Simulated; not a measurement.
**C2H5OSb: rigid torsion scan from a Python script**

Wanted for C2H5OSb: a rigid torsion scan. SMILES: [CH3][Sb]1[CH2][O]1.

All numbers are computed with an electronic-structure code through its Python package. Level of theory: PBE0/def2-SVP.

### 1 The system

Bond lengths: C1–Sb2 2.106 Å, Sb2–C3 2.130 Å, Sb2–O4 2.070 Å, C3–O4 1.423 Å, C1–H5 1.119 Å, C1–H6 1.175 Å, C1–H7 1.110 Å, C3–H8 1.036 Å, C3–H9 1.160 Å. Angles (14 of 16 angles, heavy atoms first): C1–Sb2–C3 91.1°, C1–Sb2–O4 92.1°, C3–Sb2–O4 39.6°, Sb2–C3–O4 67.9°, Sb2–O4–C3 72.5°, Sb2–C1–H5 113.6°, Sb2–C1–H6 110.6°, Sb2–C1–H7 111.4°, Sb2–C3–H8 118.2°, Sb2–C3–H9 114.1°, O4–C3–H8 115.2°, O4–C3–H9 108.5°, H5–C1–H6 106.6°, H5–C1–H7 109.4°.

The script holds or builds the structure itself.

### 2 The code

torsion.py reads:

```python
"""Rigid torsion scan of C2H5OSb."""

import dft as az
from ase import Atoms

BASIS = "def2-SVP"
XC = "pbe0"
FMAX = 0.02


def main() -> None:
    atoms = Atoms(["C", "Sb", "C", "O", "H", "H", "H", "H", "H"], positions=[
        [-0.5626, 1.1444, -0.6843],
        [1.1673, 0.7088, 0.4357],
        [0.4528, -1.2539, 0.8539],
        [1.2607, -1.2172, -0.317],
        [-0.5655, 0.6824, -1.7032],
        [-0.6708, 2.3034, -0.8419],
        [-1.4827, 0.8448, -0.1414],
        [-0.5504, -1.4554, 0.691],
        [1.0398, -1.8036, 1.69],
    ])

    # start the scan from a relaxed geometry
    first = (
        az.Crystal.molecule_from_ase(atoms).calculation()
        .basis(gaussian=BASIS)
        .functional(XC)
        .relax(force_tolerance=FMAX, max_steps=80)
    )
    atoms.positions = first.run(threads=1, backend="cpu").report["positions_ang"]

    start = atoms.get_dihedral(2, 1, 0, 4)
    energies = {}
    for turn in range(0, 121, 20):
        turned = atoms.copy()
        turned.set_dihedral(2, 1, 0, 4, start + turn, indices=[0, 4, 5, 6])
        job = (
            az.Crystal.molecule_from_ase(turned).calculation()
            .basis(gaussian=BASIS)
            .functional(XC)
        )
        energies[round((start + turn) % 360)] = job.run(threads=1, backend="cpu").report["free_energy_ev"]
    floor = min(energies.values())
    print("dihedral C2-Sb1-C0-H4 (deg)   E - E(min) (kJ/mol)")
    for angle, e in sorted(energies.items()):
        print(f"{angle:8d} {96.485332 * (e - floor):14.3f}  " + "#" * int(30 * (e - floor) / max(max(energies.values()) - floor, 1e-9)))


if __name__ == "__main__":
    main()
```

### 3 The input behind the calls

The package turns the script's settings into the engine's input (first run):

```yaml
crystal:
  periodic: [false, false, false]
  atoms:
    - { symbol: C, position_ang: [-0.5626, 1.1444, -0.6843] }
    - { symbol: Sb, position_ang: [1.1673, 0.7088, 0.4357] }
    - { symbol: C, position_ang: [0.4528, -1.2539, 0.8539] }
    - { symbol: O, position_ang: [1.2607, -1.2172, -0.317] }
    - { symbol: H, position_ang: [-0.5655, 0.6824, -1.7032] }
    - { symbol: H, position_ang: [-0.6708, 2.3034, -0.8419] }
    - { symbol: H, position_ang: [-1.4827, 0.8448, -0.1414] }
    - { symbol: H, position_ang: [-0.5504, -1.4554, 0.691] }
    - { symbol: H, position_ang: [1.0398, -1.8036, 1.69] }
basis:
  gaussian:
    orbitals: def2-SVP
hamiltonian:
  xc: pbe0
relax:
  f_tol: 0.02
  max_steps: 80
```

### 4 Launch

The run is started by

```sh
> python torsion.py
```

Output:

```text
dihedral C2-Sb1-C0-H4 (deg)   E - E(min) (kJ/mol)
       1          2.063  ###################
      21          3.104  #############################
      41          3.186  ##############################
      61          2.364  ######################
      81          1.532  ##############
     321          0.000
     341          0.643  ######
```

Wall time 76 s (1 thread of Arm Neoverse V2, shared host); peak memory 0.28 GiB.

### 5 The relaxation of run 0, step by step

The steps of the relaxation:

```
step  E - E(step 1) (eV)  largest force component (eV/Å)
   1              0.0000                          4.9790
   2             -0.3101                          1.2154
   3             -0.2934                          0.7077
   4             -0.3919                          0.1278
   5             -0.3954                          0.0417
   6             -0.3974                          0.0516
   7             -0.3921                          0.4966
   8             -0.4010                          0.0633
   9             -0.4030                          0.2090
  10             -0.4053                          0.1235
  11             -0.4071                          0.0974
  12             -0.4085                          0.0670
  13             -0.4092                          0.0411
  14             -0.4096                          0.0176
```

Step 1 is the start. Steps 3, 7 were tried and not accepted.

Before: Bond lengths: C1–Sb2 2.106 Å, Sb2–C3 2.130 Å, Sb2–O4 2.070 Å, C3–O4 1.423 Å, C1–H5 1.119 Å, C1–H6 1.175 Å, C1–H7 1.110 Å, C3–H8 1.036 Å, C3–H9 1.160 Å. Angles (14 of 16 angles, heavy atoms first): C1–Sb2–C3 91.1°, C1–Sb2–O4 92.1°, C3–Sb2–O4 39.6°, Sb2–C3–O4 67.9°, Sb2–O4–C3 72.5°, Sb2–C1–H5 113.6°, Sb2–C1–H6 110.6°, Sb2–C1–H7 111.4°, Sb2–C3–H8 118.2°, Sb2–C3–H9 114.1°, O4–C3–H8 115.2°, O4–C3–H9 108.5°, H5–C1–H6 106.6°, H5–C1–H7 109.4°.

After: Bond lengths: C1–Sb2 2.172 Å, Sb2–C3 2.165 Å, Sb2–O4 2.088 Å, C3–O4 1.362 Å, C1–H5 1.100 Å, C1–H6 1.099 Å, C1–H7 1.100 Å, C3–H8 1.104 Å, C3–H9 1.103 Å. Angles (14 of 16 angles, heavy atoms first): C1–Sb2–C3 94.0°, C1–Sb2–O4 93.8°, C3–Sb2–O4 37.3°, Sb2–C3–O4 68.3°, Sb2–O4–C3 74.4°, Sb2–C1–H5 106.3°, Sb2–C1–H6 110.7°, Sb2–C1–H7 111.2°, Sb2–C3–H8 115.7°, Sb2–C3–H9 116.8°, O4–C3–H8 117.2°, O4–C3–H9 117.3°, H5–C1–H6 109.4°, H5–C1–H7 109.8°.

Run 0 is this relaxation; the runs after it count from 1.

### 6 Run by run

The 7 runs, in the order started:

```csv
run,turn (°),energy from run 1 (eV),SCF cycles,CPU time (s)
1,0,0.0000,17,2
2,20,0.0067,17,2
3,40,0.0214,17,2
4,60,0.0322,17,2.1
5,80,0.0330,17,2
6,100,0.0245,17,2
7,120,0.0159,17,2
```

### 7 Results

```
              quantity     value
         runs compared         7
       range of energy  0.033 eV
lowest point, turn (°)         0
```

The lowest point lies at a turn of 0°, the highest 0.033 eV (3.2 kJ/mol) above it at 80°. The grid can miss the true lowest and highest points, and the rest of the molecule is held rigid. Run 0: The relaxation took 11 moves; the largest shift is 0.497 Å. What to keep in mind:
- The scan is rigid and the energies are electronic, in a modest basis. With rigid groups the curve can differ much from the relaxed path, the start wasn't checked as a minimum of this torsion, and equivalent turns needn't return to the same energy.
- def2 sets replace the cores of elements past krypton by effective core potentials.
